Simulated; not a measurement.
**GaAg2: what a guessed cell relaxes into**

The task: take a trial cell of GaAg2 to zero force and stress, then test the end with a random kick.

Program: an electronic-structure code. Level of theory: DFT PBE, scalar-relativistic, plane waves, PAW. These are calculated values, not measurements.

## Step 1: The system as given

Symmetry: Fd-3m, No. 227, cubic system. Conventional cell: a = 6.657 Å, b = 6.657 Å, c = 6.657 Å, α = 90.00°, β = 90.00°, γ = 90.00°. Ga (site symmetry -43m) is surrounded by 4 Ag at 1.44 Å. Ag (site symmetry -3m) has 2 Ga at 1.44 Å as nearest neighbours.

Structure file:

```cif
data_structure
_symmetry_space_group_name_H-M 'Fd-3m:1'
_symmetry_Int_Tables_number 227
_cell_length_a 6.6570
_cell_length_b 6.6570
_cell_length_c 6.6570
_cell_angle_alpha 90.000
_cell_angle_beta 90.000
_cell_angle_gamma 90.000
_cell_volume 295.00
loop_
_atom_site_label
_atom_site_type_symbol
_atom_site_symmetry_multiplicity
_atom_site_Wyckoff_symbol
_atom_site_fract_x
_atom_site_fract_y
_atom_site_fract_z
_atom_site_occupancy
Ga1 Ga 8 a 0.25000 0.25000 0.25000 1
Ag1 Ag 16 c 0.12500 0.12500 0.12500 1
```

Recipe of the guess: random cell by space group and Wyckoff sites (Fd-3m, No. 227). Its size is a rough estimate.

## Step 2: Probe: one point on a coarse mesh

input.yaml

```yaml
crystal:
  lattice:
    - [0.0, 3.32847651, 3.32847651]
    - [3.32847651, 0.0, 3.32847651]
    - [3.32847651, 3.32847651, 0.0]
  atoms:
    - { symbol: Ga, position: [0.75, 0.75, 0.75] }
    - { symbol: Ga, position: [0.5, 0.5, 0.5] }
    - { symbol: Ag, position: [0.625, 0.625, 0.625] }
    - { symbol: Ag, position: [0.625, 0.625, 0.125] }
    - { symbol: Ag, position: [0.625, 0.125, 0.625] }
    - { symbol: Ag, position: [0.125, 0.625, 0.625] }
basis:
  ecutwfc: 420
kpoints:
  mp_grid: { grid: [4, 4, 4] }
hamiltonian:
  xc: pbe
scf:
  occupations: { method: gaussian, width: 0.1 }
  lower_state_search: "off"
output:
  forces: true
  stress: true
  eigenvalues: true
```

The run is started by

```sh
$ dft run input.yaml --threads 1 --pin off --max-ram 2560MiB --backend cpu --events-out ev --progress --plain --runs-dir out
```

Output, cut to the lines that bear on the results:

```text
Warning: RAYON_NUM_THREADS=1 ignored (pool sized by the plan → 1); use --threads N
[...]
Pseudopotentials: kind: paw
Pseudopotential: Ga, paw, valence charge 13, recommended cutoff 420 eV (normal), Ga.paw
Pseudopotential: Ag, paw, valence charge 19, recommended cutoff 420 eV (normal), Ag.paw
Functional definition: PBE
[...]
Crystal: 6 atoms, lattice volume = 73.751 Å³
Basis set: ecut = 420 eV, 1459 PW (Γ), exchange–correlation on 64×64×64 points (8 copies of the dense FFT grid, shifted against one another)
Bands: 62, of which v1, the nominal top of the filled ones, is band 51 counted from 1 (50 counted from 0)
Symmetry: 48 space group operations
Space group: Fd-3m (ITA 227), of the structure as read, at distance tolerance 4.2e-5 Å
k-points: 8 of 64
[...]
SCF iter   1: F=—  HF=-37724.145026 eV  |F-HF|=—  |Δ(HF+E_count)|=         —  Δρ=1.04e-1  dr2=3.25e0  ethr=1.77e-3  ⟨swp⟩=7.0  Hψ=2397  notcnv=0  defer=17
[...]
SCF iter   9: F=-37723.196278 eV  HF=-37723.196278 eV  |F-HF|=8.00e-10  |Δ(HF+E_count)|=   1.12e-8  Δρ=1.36e-6  dr2=7.68e-10  ethr=4.39e-11  ⟨swp⟩=4.0  Hψ=1581  notcnv=0
[...]
SCF converged after 9 iterations
Free energy (F): -37723.196278 eV
[...]
E sigma→0 (E₀):  -37723.193170 eV
Entropy (-TS):   -0.006215 eV (-1.036 meV/atom)
Fermi energy:    24.259331 eV
[...]
--- Forces (eV/Å), atoms counted from 1 ---
  atom   1  Ga    -0.00000000    -0.00000000    -0.00000000
  atom   2  Ga     0.00000000     0.00000000    -0.00000000
  atom   3  Ag     0.00000000    -0.00000000     0.00000000
  atom   4  Ag     0.00000000    -0.00000000    -0.00000000
  atom   5  Ag     0.00000000     0.00000000    -0.00000000
  atom   6  Ag     0.00000000    -0.00000000    -0.00000000
[...]
--- Stress (GPa, compression-positive) ---
      977.351574      -0.000000       0.000000
        0.000000     977.351574       0.000000
        0.000000       0.000000     977.351574
  P = ⅓ Tr σ = 977.3516 GPa (9773.516 kbar)
--- Band table (eV; the first three rows and the last of 8) ---
[...]
```

Wall time 6.2 s (1 thread of Arm Neoverse N1, shared host); peak memory 0.34 GiB.

Read-out: pressure 977.4 GPa, largest force 0.00 eV/Å, gap on this mesh none (metal). A cheap, loose relaxation comes first.

## Step 3: A loose first relaxation

input.yaml: that of step 2 with these lines changed.

```diff
@@ -25 +25,6 @@
   eigenvalues: true
+relax:
+  adjacent_minimum: "off"
+  f_tol: 0.04
+  max_steps: 70
+  cell: { stress_tol: 0.4 }
```

The run is started by

```sh
$ dft run input.yaml --threads 1 --pin off --max-ram 2560MiB --backend cpu --events-out ev --progress --plain --runs-dir out
```

Output:

```text
Warning: RAYON_NUM_THREADS=1 ignored (pool sized by the plan → 1); use --threads N
Engine: dft, aarch64-unknown-linux-gnu
[... 4 set-up lines as earlier in the session ...]
  parameter kappa = 0.804
  parameter beta = 0.06672455060314922
  exchange = pbe_x(kappa = kappa, mu = beta*pi^2/3)
  correlation = pbe_c(beta = beta)
Crystal: 6 atoms, lattice volume = 73.751 Å³
Basis set: ecut = 420 eV, 1459 PW (Γ), exchange–correlation on 64×64×64 points (8 copies of the dense FFT grid, shifted against one another)
Bands: 62, of which v1, the nominal top of the filled ones, is band 51 counted from 1 (50 counted from 0)
[... 2 set-up lines as earlier in the session ...]
k-points: 8 of 64
Non-local potential: Ga, projectors of the file, l = 0: 2, l = 1: 2, l = 2: 3, l = 3: 1
Non-local potential: Ag, projectors of the file, l = 0: 3, l = 1: 2, l = 2: 2, l = 3: 1
PAW form: soft (Blöchl's): semilocal exchange-correlation on the pseudo side does not see the compensation charge
PAW one-centre angular grid: Ga, 590 points (default); XC on 64 Gauss nodes
PAW one-centre angular grid: Ag, 590 points (default); XC on 64 Gauss nodes
Initial density: superposition of atomic densities (neutral atoms: chi_scale 0, normalization atom), corrected by the library's trained network
Initial wavefunctions: pseudopotential atomic-orbital guess
Functional: x = pbe(κ = 0.804, μ = 0.2195149727645171), c = pbe(β = 0.06672455060314922)
SCF iter   1: F=—  HF=-37724.145026 eV  |F-HF|=—  |Δ(HF+E_count)|=         —  Δρ=1.04e-1  dr2=3.25e0  ethr=1.77e-3  ⟨swp⟩=7.0  Hψ=2397  notcnv=0  defer=17
preconditioner: auto → Resta (q_TF=auto, 2.880 Å⁻¹)  ε∞=3.5  [insulator: Δε(μ)=0.310 eV  Ē_g=22.941 eV  σ=0.100 eV  W_gap=0.50  n_scr=26 (ndim 8)  ℏωp=36.2 eV  f_vac=0.180  D(μ)=1.06/eV (n_scr^D=0)  ε∞_Penn≈3.5  vacuum switching on, ρ_ref=3.8e-2 e/Å³]
SCF iter   2: F=—  HF=-37722.810387 eV  |F-HF|=—  |Δ(HF+E_count)|=    1.33e0  Δρ=3.81e-2  dr2=4.92e-1  ethr=1.77e-3  ⟨swp⟩=3.1  Hψ=1176  notcnv=0  defer=33
SCF iter   3: F=—  HF=-37723.081092 eV  |F-HF|=—  |Δ(HF+E_count)|=   2.71e-1  Δρ=2.45e-2  dr2=2.17e-1  ethr=4.82e-4  ⟨swp⟩=2.9  Hψ=779  notcnv=0  defer=33
SCF iter   4: F=—  HF=-37723.190249 eV  |F-HF|=—  |Δ(HF+E_count)|=   1.09e-1  Δρ=3.09e-3  dr2=6.81e-3  ethr=2.13e-4  ⟨swp⟩=2.9  Hψ=909  notcnv=0  defer=36
SCF iter   5: F=—  HF=-37723.196066 eV  |F-HF|=—  |Δ(HF+E_count)|=   5.82e-3  Δρ=1.25e-3  dr2=1.64e-3  ethr=6.68e-6  ⟨swp⟩=2.1  Hψ=901  notcnv=0  defer=36
SCF iter   6: F=—  HF=-37723.196382 eV  |F-HF|=—  |Δ(HF+E_count)|=   3.16e-4  Δρ=5.88e-4  dr2=2.14e-4  ethr=1.61e-6  ⟨swp⟩=2.5  Hψ=808  notcnv=0  defer=36
SCF iter   7: F=—  HF=-37723.196405 eV  |F-HF|=—  |Δ(HF+E_count)|=   2.28e-5  Δρ=5.98e-5  dr2=1.58e-6  ethr=2.09e-7  ⟨swp⟩=2.0  Hψ=778  notcnv=0  defer=36
SCF iter   8: F=—  HF=-37723.196278 eV  |F-HF|=—  |Δ(HF+E_count)|=   1.27e-4  Δρ=1.13e-5  dr2=4.56e-8  ethr=9.80e-11  ⟨swp⟩=12.2  Hψ=3082  notcnv=0
SCF iter   9: F=-37723.196278 eV  HF=-37723.196278 eV  |F-HF|=8.00e-10  |Δ(HF+E_count)|=   1.03e-8  Δρ=1.36e-6  dr2=7.65e-10  ethr=4.47e-11  ⟨swp⟩=4.1  Hψ=1630  notcnv=0
SCF 1 converged in 9 iterations: F = -37723.196278 eV  dr2 = 7.65e-10
relax step   1: F+E_penalty+E_count = -37723.19627803 eV  Δ(F+E_penalty+E_count) = +0.000e0 eV  max|allowed force component| = 6.168e-18 eV/Å  Δτ_max = 0.0000 Å  P = +977.352 GPa  Ω = 73.751 Å³  (9 SCF iters, dr2 threshold 1.00e-7 eV, accepted)
[... from here on, the SCF cycles and remarks between the steps are left out ...]
relax step   2: F+E_penalty+E_count = -37778.97178660 eV  Δ(F+E_penalty+E_count) = -5.578e1 eV  max|allowed force component| = 8.635e-17 eV/Å  Δτ_max = 0.0000 Å  P = +641.200 GPa  Ω = 85.071 Å³  energy of the carried Pulay correction = -3.450e-1 eV  (8 SCF iters, dr2 threshold 6.00e-7 eV, accepted)
relax step   3: F+E_penalty+E_count = -37819.17204349 eV  Δ(F+E_penalty+E_count) = -4.020e1 eV  max|allowed force component| = 1.453e-16 eV/Å  Δτ_max = 0.0000 Å  P = +422.055 GPa  Ω = 97.494 Å³  energy of the carried Pulay correction = -6.451e-1 eV  (7 SCF iters, dr2 threshold 6.00e-7 eV, accepted)
relax step   4: F+E_penalty+E_count = -37848.61365441 eV  Δ(F+E_penalty+E_count) = -2.944e1 eV  max|allowed force component| = 1.573e-16 eV/Å  Δτ_max = 0.0000 Å  P = +272.833 GPa  Ω = 111.436 Å³  energy of the carried Pulay correction = -9.140e-1 eV  (7 SCF iters, dr2 threshold 6.00e-7 eV, accepted)
relax step   5: F+E_penalty+E_count = -37869.02909070 eV  Δ(F+E_penalty+E_count) = -2.042e1 eV  max|allowed force component| = 1.187e-16 eV/Å  Δτ_max = 0.0000 Å  P = +169.348 GPa  Ω = 126.646 Å³  energy of the carried Pulay correction = -1.150e0 eV  (7 SCF iters, dr2 threshold 6.00e-7 eV, accepted)
relax step   6: F+E_penalty+E_count = -37882.05493379 eV  Δ(F+E_penalty+E_count) = -1.303e1 eV  max|allowed force component| = 5.551e-17 eV/Å  Δτ_max = 0.0000 Å  P = +91.075 GPa  Ω = 143.182 Å³  energy of the carried Pulay correction = -1.358e0 eV  (7 SCF iters, dr2 threshold 6.00e-7 eV, accepted)
relax step   7: F+E_penalty+E_count = -37888.22229809 eV  Δ(F+E_penalty+E_count) = -6.167e0 eV  max|allowed force component| = 6.553e-17 eV/Å  Δτ_max = 0.0000 Å  P = +24.510 GPa  Ω = 161.097 Å³  energy of the carried Pulay correction = -1.543e0 eV  (7 SCF iters, dr2 threshold 6.00e-7 eV, accepted)
relax step   8: F+E_penalty+E_count = -37888.70450872 eV  Δ(F+E_penalty+E_count) = -4.822e-1 eV  max|allowed force component| = 1.665e-16 eV/Å  Δτ_max = 0.0000 Å  P = -1.564 GPa  Ω = 168.868 Å³  energy of the carried Pulay correction = -1.612e0 eV  (6 SCF iters, dr2 threshold 6.00e-7 eV, accepted)
relax step   9: F+E_penalty+E_count = -37888.71103651 eV  Δ(F+E_penalty+E_count) = -6.528e-3 eV  max|allowed force component| = 1.141e-16 eV/Å  Δτ_max = 0.0000 Å  P = +0.040 GPa  Ω = 168.381 Å³  energy of the carried Pulay correction = -1.608e0 eV  (4 SCF iters, dr2 threshold 6.00e-7 eV, accepted)
relax step  10: F+E_penalty+E_count = -37900.73250424 eV  Δ(F+E_penalty+E_count) = -1.202e1 eV  max|allowed force component| = 9.252e-17 eV/Å  Δτ_max = 0.0000 Å  P = +70.072 GPa  Ω = 168.381 Å³  stress off target by 7.01e1 GPa  SCF on the basis re-selected at this cell (its energy is not comparable with the rows above)  (10 SCF iters)
relax step  11: F+E_penalty+E_count = -37907.85401485 eV  Δ(F+E_penalty+E_count) = -7.122e0 eV  max|allowed force component| = 7.401e-17 eV/Å  Δτ_max = 0.0000 Å  P = +46.625 GPa  Ω = 188.299 Å³  energy of the carried Pulay correction = -1.931e-2 eV  (7 SCF iters, dr2 threshold 6.00e-7 eV, accepted)
relax step  12: F+E_penalty+E_count = -37912.81430228 eV  Δ(F+E_penalty+E_count) = -4.960e0 eV  max|allowed force component| = 1.018e-16 eV/Å  Δτ_max = 0.0000 Å  P = +31.018 GPa  Ω = 209.175 Å³  energy of the carried Pulay correction = -4.371e-2 eV  (7 SCF iters, dr2 threshold 6.00e-7 eV, accepted)
relax step  13: F+E_penalty+E_count = -37916.29499362 eV  Δ(F+E_penalty+E_count) = -3.481e0 eV  max|allowed force component| = 7.093e-17 eV/Å  Δτ_max = 0.0000 Å  P = +20.008 GPa  Ω = 231.540 Å³  energy of the carried Pulay correction = -7.409e-2 eV  (8 SCF iters, dr2 threshold 6.00e-7 eV, accepted)
relax step  14: F+E_penalty+E_count = -37918.63611706 eV  Δ(F+E_penalty+E_count) = -2.341e0 eV  max|allowed force component| = 5.320e-17 eV/Å  Δτ_max = 0.0000 Å  P = +11.346 GPa  Ω = 256.078 Å³  energy of the carried Pulay correction = -1.054e-1 eV  (6 SCF iters, dr2 threshold 6.00e-7 eV, accepted)
relax step  15: F+E_penalty+E_count = -37919.80407617 eV  Δ(F+E_penalty+E_count) = -1.168e0 eV  max|allowed force component| = 7.016e-17 eV/Å  Δτ_max = 0.0000 Å  P = +3.770 GPa  Ω = 281.615 Å³  energy of the carried Pulay correction = -1.331e-1 eV  (6 SCF iters, dr2 threshold 6.00e-7 eV, accepted)
relax step  16: F+E_penalty+E_count = -37919.94220818 eV  Δ(F+E_penalty+E_count) = -1.381e-1 eV  max|allowed force component| = 3.392e-17 eV/Å  Δτ_max = 0.0000 Å  P = -0.457 GPa  Ω = 296.306 Å³  energy of the carried Pulay correction = -1.472e-1 eV  (6 SCF iters, dr2 threshold 6.00e-7 eV, accepted)
relax step  17: F+E_penalty+E_count = -37919.94598952 eV  Δ(F+E_penalty+E_count) = -3.781e-3 eV  max|allowed force component| = 7.710e-17 eV/Å  Δτ_max = 0.0000 Å  P = +0.024 GPa  Ω = 294.644 Å³  energy of the carried Pulay correction = -1.456e-1 eV  (5 SCF iters, dr2 threshold 5.23e-7 eV, accepted)
relax step  18: F+E_penalty+E_count = -37921.16233267 eV  Δ(F+E_penalty+E_count) = -1.216e0 eV  max|allowed force component| = 5.628e-17 eV/Å  Δτ_max = 0.0000 Å  P = +6.437 GPa  Ω = 294.644 Å³  stress off target by 6.44e0 GPa  SCF on the basis re-selected at this cell (its energy is not comparable with the rows above)  (8 SCF iters)
relax step  19: F+E_penalty+E_count = -37921.84818508 eV  Δ(F+E_penalty+E_count) = -6.859e-1 eV  max|allowed force component| = 1.449e-16 eV/Å  Δτ_max = 0.0000 Å  P = +4.243 GPa  Ω = 315.576 Å³  energy of the carried Pulay correction = -3.855e-3 eV  (6 SCF iters, dr2 threshold 6.00e-7 eV, accepted)
relax step  20: F+E_penalty+E_count = -37922.41200598 eV  Δ(F+E_penalty+E_count) = -5.638e-1 eV  max|allowed force component| = 4.934e-17 eV/Å  Δτ_max = 0.0000 Å  P = +2.152 GPa  Ω = 344.867 Å³  energy of the carried Pulay correction = -1.070e-2 eV  (6 SCF iters, dr2 threshold 6.00e-7 eV, accepted)
relax step  21: F+E_penalty+E_count = -37922.66616012 eV  Δ(F+E_penalty+E_count) = -2.542e-1 eV  max|allowed force component| = 7.864e-17 eV/Å  Δτ_max = 0.0000 Å  P = +0.685 GPa  Ω = 375.492 Å³  energy of the carried Pulay correction = -1.966e-2 eV  (7 SCF iters, dr2 threshold 6.00e-7 eV, accepted)
relax step  22: F+E_penalty+E_count = -37922.69875041 eV  Δ(F+E_penalty+E_count) = -3.259e-2 eV  max|allowed force component| = 1.072e-16 eV/Å  Δτ_max = 0.0000 Å  P = +0.063 GPa  Ω = 391.724 Å³  energy of the carried Pulay correction = -2.434e-2 eV  (7 SCF iters, dr2 threshold 6.00e-7 eV, accepted)
relax step  23: F+E_penalty+E_count = -37922.73152753 eV  Δ(F+E_penalty+E_count) = -3.278e-2 eV  max|allowed force component| = 8.095e-17 eV/Å  Δτ_max = 0.0000 Å  P = +0.231 GPa  Ω = 391.724 Å³  stress off target by 2.31e-1 GPa  SCF on the basis re-selected at this cell (its energy is not comparable with the rows above)  (8 SCF iters)
basis re-selected at this cell: Δ(F+E_penalty+E_count) = -3.278e-2 eV, ΔP = +0.168 GPa vs the last step (what re-selecting the basis moved, of the pressure what is left beyond the Pulay correction that the steps carried, after the strain that the cell walked since its last selection, with what the two solves' SCF thresholds leave and, on support functions, any second-order correction that the steps lacked; it is no measure of the basis error at this ecutwfc). The dense FFT grid was sized anew with the basis: this SCF ran on 60×60×60 points, the steps before it on 50×50×50, so part of this shift can come from that change (see relax.cell in the input reference). This SCF's stress stands 2.31e-1 GPa from its target on what of the cell is left free (relax.cell.stress_tol is 4.00e-1 GPa) and its largest allowed force component is 8.10e-17 eV/Å (relax.f_tol is 4.00e-2 eV/Å): within both
SCF converged after 8 iterations
Free energy (F): -37922.731528 eV
Harris-Foulkes:  -37922.731528 eV  (|F-HF|=2.11e-10)
Internal energy: -37922.717182 eV  (E = F + TS)
E sigma→0 (E₀):  -37922.724355 eV
Entropy (-TS):   -0.014345 eV (-2.391 meV/atom)
Fermi energy:    0.219728 eV
--- Per-component energies (eV) ---
  E_band       = -2474.679647
  E_kinetic    = 2340.739096
  E_local      = -28007.037759  (includes V_loc(G=0)·N_el)
  E_nonlocal   = 1165.842108
  E_hartree    = 12769.370830
  E_xc         = -871.238052
  E_vxc        = -1045.443661  (∫ρ·V_xc dr)
  E_paw        = -19584.064491  (= ΣΔE_a)
  E_vpaw       = -2467.521387  (= ΣTr[D̂ρ^β])
  E_aug_tail   = 0.001053  (compensation charges beyond the density's cutoff)
  E_ewald      = -5736.329968
  E_smearing   = -0.014345  (= −TS)
  E_closure    = 0.000000  (closes the sum)
  Σ components = -37922.731528   (vs F -37922.731528, Δ=0.00e0)
--- Forces (eV/Å), atoms counted from 1 ---
  atom   1  Ga     0.00000000    -0.00000000     0.00000000
  atom   2  Ga     0.00000000     0.00000000    -0.00000000
  atom   3  Ag     0.00000000    -0.00000000     0.00000000
  atom   4  Ag     0.00000000    -0.00000000     0.00000000
  atom   5  Ag    -0.00000000    -0.00000000     0.00000000
  atom   6  Ag    -0.00000000    -0.00000000    -0.00000000
  max |Σ_I F_I| component: 7.40e-17 eV/Å
--- Stress (GPa, compression-positive) ---
        0.230967      -0.000000      -0.000000
       -0.000000       0.230967      -0.000000
       -0.000000      -0.000000       0.230967
  P = ⅓ Tr σ = 0.2310 GPa (2.310 kbar)
--- Band table (eV; the first three rows and the last of 8) ---
  k-point 0: bands = ["-90.8324", "-90.8324", "-90.8324", "-90.8324", "-54.5206", "-54.5195", "-54.5195", "-54.5195", "-54.2269", "-54.2269", "-54.2268", "-54.2268", "-54.2268", "-54.2265", "-54.2265", "-54.2265", "-14.4969", "-14.4969", "-14.4969", "-14.4651", "-14.4651", "-14.4651", "-14.4473", "-14.4473", "-14.4396", "-14.4396", "-6.9753", "-5.1025", "-4.1213", "-4.1213", "-4.1213", "-3.3970", "-3.3970", "-3.3468", "-3.3468", "-3.3468", "-3.1497", "-3.1497", "-3.1497", "-2.9831", "-2.9831", "-2.9831", "-2.9184", "-2.9184", "-2.8741", "-2.8741", "-2.8741", "-2.4835", "-0.0806", "-0.0806", "-0.0806", "0.8117", "0.8117", "0.8117", "3.5821", "3.9227", "3.9227", "5.5647", "5.5647", "5.5647", "6.2898", "6.2898"]
[... 3 lines left out ...]
--- Relaxed structure (20 steps of the walk, 20 accepted, 3 SCFs on fresh bases) ---
  F+E_penalty+E_count = -37922.73152753 eV   max|allowed force component| = 8.095e-17 eV/Å   (the final SCF, on the basis selected at the relaxed cell)
  cell:  # Å, volume = 391.7241 Å³
    - [-5.802355117657255e-33, 5.807422436122767, 5.807422436122767]
    - [5.807422436122768, -3.5874601567131505e-33, 5.807422436122767]
    - [5.807422436122768, 5.807422436122767, 9.824514200926812e-34]
  atoms:
    - { symbol: Ga, position: [0.75, 0.75, 0.75] }
    - { symbol: Ga, position: [0.5, 0.49999999999999994, 0.5] }
    - { symbol: Ag, position: [0.6250000000000001, 0.6249999999999999, 0.625] }
    - { symbol: Ag, position: [0.625, 0.625, 0.125] }
    - { symbol: Ag, position: [0.625, 0.125, 0.625] }
    - { symbol: Ag, position: [0.1250000000000001, 0.6249999999999999, 0.6249999999999999] }
```

It took 4.2 min on 1 thread of Arm Neoverse N1, shared host; peak memory 0.66 GiB.

Relaxation path:

| step | energy from step 1 (eV/cell) | largest force component (eV/Å) | pressure (GPa) | volume (Å³) |
| --- | --- | --- | --- | --- |
| 1 | 0.0000 | 0.0000 | 977.35 | 73.75 |
| 2 | -55.7755 | 0.0000 | 641.20 | 85.07 |
| 3 | -95.9758 | 0.0000 | 422.05 | 97.49 |
| 4 | -125.4174 | 0.0000 | 272.83 | 111.44 |
| 5 | -145.8328 | 0.0000 | 169.35 | 126.65 |
| 6 | -158.8587 | 0.0000 | 91.07 | 143.18 |
| 7 | -165.0260 | 0.0000 | 24.51 | 161.10 |
| 8 | -165.5082 | 0.0000 | -1.56 | 168.87 |
| 9 | -165.5148 | 0.0000 | 0.04 | 168.38 |
| 10 | -177.5362 | 0.0000 | 70.07 | 168.38 |
| 11 | -184.6577 | 0.0000 | 46.63 | 188.30 |
| 12 | -189.6180 | 0.0000 | 31.02 | 209.18 |
| 13 | -193.0987 | 0.0000 | 20.01 | 231.54 |
| 14 | -195.4398 | 0.0000 | 11.35 | 256.08 |
| 15 | -196.6078 | 0.0000 | 3.77 | 281.62 |
| 16 | -196.7459 | 0.0000 | -0.46 | 296.31 |
| 17 | -196.7497 | 0.0000 | 0.02 | 294.64 |
| 18 | -197.9661 | 0.0000 | 6.44 | 294.64 |
| 19 | -198.6519 | 0.0000 | 4.24 | 315.58 |
| 20 | -199.2157 | 0.0000 | 2.15 | 344.87 |
| 21 | -199.4699 | 0.0000 | 0.68 | 375.49 |
| 22 | -199.5025 | 0.0000 | 0.06 | 391.72 |
| 23 | -199.5352 | 0.0000 | 0.23 | 391.72 |

Step 1 is the start. Steps 10, 18, 23 each repeat the geometry before them on a plane-wave basis chosen anew, so the energy can jump there without any move.

Lengths and angles in the start's conventional setting:

|  | before | after | change |
| --- | --- | --- | --- |
| a (Å) | 6.657 | 11.615 | +74.5 % |
| b (Å) | 6.657 | 11.615 | +74.5 % |
| c (Å) | 6.657 | 11.615 | +74.5 % |
| volume (Å³/atom) | 12.29 | 65.29 | +431.1 % |
| shortest distance (Å) | 1.441 | 2.515 | +74.5 % |
| space group (0.01 Å) | Fd-3m | Fd-3m | same |

The run keeps the 48 symmetry operations of the start, so it could not have lowered the symmetry.

[end of part 1 of 2]
